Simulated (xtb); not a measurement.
# GFN2-xTB run of C2H5FOSi (SMILES FC1CO[SiH2]1)

What is the solvation energy at fixed shape (ALPB, acetonitrile) of C2H5FOSi at GFN2-xTB? 

The results are computed with xtb 6.7.1.

1 further run of the same task is left out (set aside as unsound or not needed).

### 1 The system as given

The species is C2H5FOSi (10 atoms), meant as a singlet with charge 0. As SMILES, `FC1CO[SiH2]1`. Geometry: relaxed at PBE0-D4/def2-TZVP.

Bond lengths: F1–C2 1.381 Å, C2–C3 1.541 Å, C3–O4 1.445 Å, C2–Si5 1.901 Å, O4–Si5 1.669 Å, C2–H6 1.092 Å, C3–H7 1.094 Å, C3–H8 1.093 Å, Si5–H9 1.486 Å, Si5–H10 1.485 Å. Some angles: F1–C2–C3 113.3°, F1–C2–Si5 118.4°, C3–C2–Si5 82.8°, C2–C3–O4 101.7°, C3–O4–Si5 94.5°, C2–Si5–O4 80.7°, F1–C2–H6 108.1°, C3–C2–H6 113.6°, Si5–C2–H6 118.8°, C2–C3–H7 110.5°.

### 2 A single-point energy at GFN2-xTB

The input, .CHRG:

```
0
```

The input, .UHF:

```
0
```

The input, start.xyz:

```xyz
10

F     -1.82040    -0.32780    -0.81090
C     -0.87610    -0.08310     0.16690
C      0.29070    -1.08980     0.15330
O      1.42990    -0.21640    -0.01190
Si     0.51030     1.16210    -0.20680
H     -1.39050    -0.02380     1.12780
H      0.19730    -1.77340    -0.69550
H      0.40080    -1.66510     1.07600
H      0.82080     2.22870     0.78040
H      0.52020     1.73730    -1.57630
```

Launch:

```bash
$ xtb start.xyz --sp --gfn2 > xtb.out 2> xtb.err
```

The log of the run:

```text
* xtb version 6.7.1
[...]
          :  # basis functions                  31          :
[...]
          :  # electrons                        30          :
[...]
          :  Hamiltonian                  GFN2-xTB          :
[...]
          :  net charge                          0          :
          :  unpaired electrons                  0          :
[...]
   *** convergence criteria satisfied after 12 iterations ***
[...]
         ::                     SUMMARY                     ::
         :::::::::::::::::::::::::::::::::::::::::::::::::::::
         :: total energy             -17.371150191557 Eh    ::
         :: gradient norm              0.041445337587 Eh/a0 ::
         :: HOMO-LUMO gap              4.958156778527 eV    ::
         ::.................................................::
         :: SCC energy               -17.482885998185 Eh    ::
         :: -> isotropic ES            0.049949907026 Eh    ::
         :: -> anisotropic ES          0.001207354870 Eh    ::
         :: -> anisotropic XC         -0.003822680268 Eh    ::
         :: -> dispersion             -0.005324239804 Eh    ::
         :: repulsion energy           0.111735806628 Eh    ::
         :: add. restraining           0.000000000000 Eh    ::
         :: total charge               0.000000000000 e     ::
         :::::::::::::::::::::::::::::::::::::::::::::::::::::
[...]
        15        2.0000           -0.4078911             -11.0993 (HOMO)
        16                         -0.2256822              -6.1411 (LUMO)
[...]
     #   Z          covCN         q      C6AA      α(0)
     1   9 F        0.785    -0.266    11.937     4.081
     2   6 C        3.558     0.020    21.154     6.711
     3   6 C        4.258     0.065    19.402     6.256
     4   8 O        1.617    -0.378    20.456     6.105
     5  14 Si       4.058     0.557    95.305    18.668
     6   1 H        0.924     0.028     2.616     2.529
     7   1 H        0.924     0.051     2.306     2.375
     8   1 H        0.924     0.038     2.480     2.463
     9   1 H        0.911    -0.065     4.494     3.316
    10   1 H        0.912    -0.049     4.079     3.159
[...]
molecular dipole:
                 x           y           z       tot (Debye)
 q only:        0.256       0.676       0.343
   full:        0.176       0.228       0.510       1.489
molecular quadrupole (traceless):
[...]
          | TOTAL ENERGY              -17.371150191557 Eh   |
          | GRADIENT NORM               0.041445337587 Eh/α |
          | HOMO-LUMO GAP               4.958156778527 eV   |
           -------------------------------------------------
[...]
```

Standard error:

```text
normal termination of xtb
```

Wall time 0.034 s (1 thread of Intel Xeon 6975P-C (Granite Rapids), shared host).

### 3 The energy at GFN2-xTB (ALPB acetonitrile)

The input, input.xyz:

```xyz
10

F     -1.82040000    -0.32780000    -0.81090000
C     -0.87610000    -0.08310000     0.16690000
C      0.29070000    -1.08980000     0.15330000
O      1.42990000    -0.21640000    -0.01190000
Si     0.51030000     1.16210000    -0.20680000
H     -1.39050000    -0.02380000     1.12780000
H      0.19730000    -1.77340000    -0.69550000
H      0.40080000    -1.66510000     1.07600000
H      0.82080000     2.22870000     0.78040000
H      0.52020000     1.73730000    -1.57630000
```

Launch:

```bash
$ xtb input.xyz -c 0 --alpb acetonitrile --scc --gfn 2 -P 1 > xtb.out 2> xtb.err
```

The log of the run, shortened:

```text
* xtb version 6.7.1
[...]
      * Solvation model:               ALPB
        Solvent                        acetonitrile
[...]
        Solvent mass                       4.1050E+01 g/mol
[...]
          :  # basis functions                  31          :
[...]
          :  # electrons                        30          :
[...]
          :  Hamiltonian                  GFN2-xTB          :
[...]
          :  net charge                          0          :
          :  unpaired electrons                  0          :
[...]
   *** convergence criteria satisfied after 12 iterations ***
[...]
         ::                     SUMMARY                     ::
         :::::::::::::::::::::::::::::::::::::::::::::::::::::
         :: total energy             -17.375196078861 Eh    ::
         :: total w/o Gsasa/hb       -17.373671720296 Eh    ::
         :: gradient norm              0.042468800574 Eh/a0 ::
         :: HOMO-LUMO gap              5.018972369743 eV    ::
         ::.................................................::
         :: SCC energy               -17.486931885488 Eh    ::
         :: -> isotropic ES            0.053101654037 Eh    ::
         :: -> anisotropic ES          0.000843587186 Eh    ::
         :: -> anisotropic XC         -0.003766660462 Eh    ::
         :: -> dispersion             -0.005278850063 Eh    ::
         :: -> Gsolv                  -0.004310447219 Eh    ::
         ::    -> Gelec               -0.002786088655 Eh    ::
         ::    -> Gsasa               -0.006518261676 Eh    ::
         ::    -> Ghb                 -0.000204751640 Eh    ::
         ::    -> Gshift               0.005198654751 Eh    ::
[...]
        15        2.0000           -0.4109295             -11.1820 (HOMO)
        16                         -0.2264856              -6.1630 (LUMO)
[...]
molecular dipole:
                 x           y           z       tot (Debye)
 q only:        0.313       0.772       0.397
   full:        0.208       0.279       0.542       1.637
molecular quadrupole (traceless):
[...]
          | TOTAL ENERGY              -17.375196078861 Eh   |
          | GRADIENT NORM               0.042468800574 Eh/α |
          | HOMO-LUMO GAP               5.018972369743 eV   |
           -------------------------------------------------
[...]
```

Standard error:

```text
normal termination of xtb
```

Wall time 0.034 s (1 thread of Intel Xeon 6975P-C (Granite Rapids), shared host).

### 4 Results

Level: GFN2-xTB.

```
                                          quantity          value
                           gas phase: total energy   -17.37115 Eh
                          gas phase: dipole moment         1.49 D
                            gas phase: HOMO energy      -11.10 eV
                            gas phase: LUMO energy       -6.14 eV
                          gas phase: HOMO–LUMO gap        4.96 eV
                      gas phase: dispersion energy  -13.98 kJ/mol
         gas phase: mean polarisability (D4 model)     55.7 bohr³
                  ALPB, acetonitrile: total energy   -17.37520 Eh
                 ALPB, acetonitrile: dipole moment         1.64 D
                   ALPB, acetonitrile: HOMO energy      -11.18 eV
                   ALPB, acetonitrile: LUMO energy       -6.16 eV
                 ALPB, acetonitrile: HOMO–LUMO gap        5.02 eV
             ALPB, acetonitrile: dispersion energy  -13.86 kJ/mol
    ALPB, acetonitrile: solvent term in the energy   -11.3 kJ/mol
ALPB, acetonitrile: mean polarisability (D4 model)     55.5 bohr³
  energy change from gas to solvent at fixed shape      -0.110 eV
```

The solvent model (ALPB, acetonitrile) lowers the energy by 0.11 eV (−10.6 kJ/mol) at the same shape. Mulliken charges (gas phase) run from -0.38 on O4 to +0.56 on Si5.
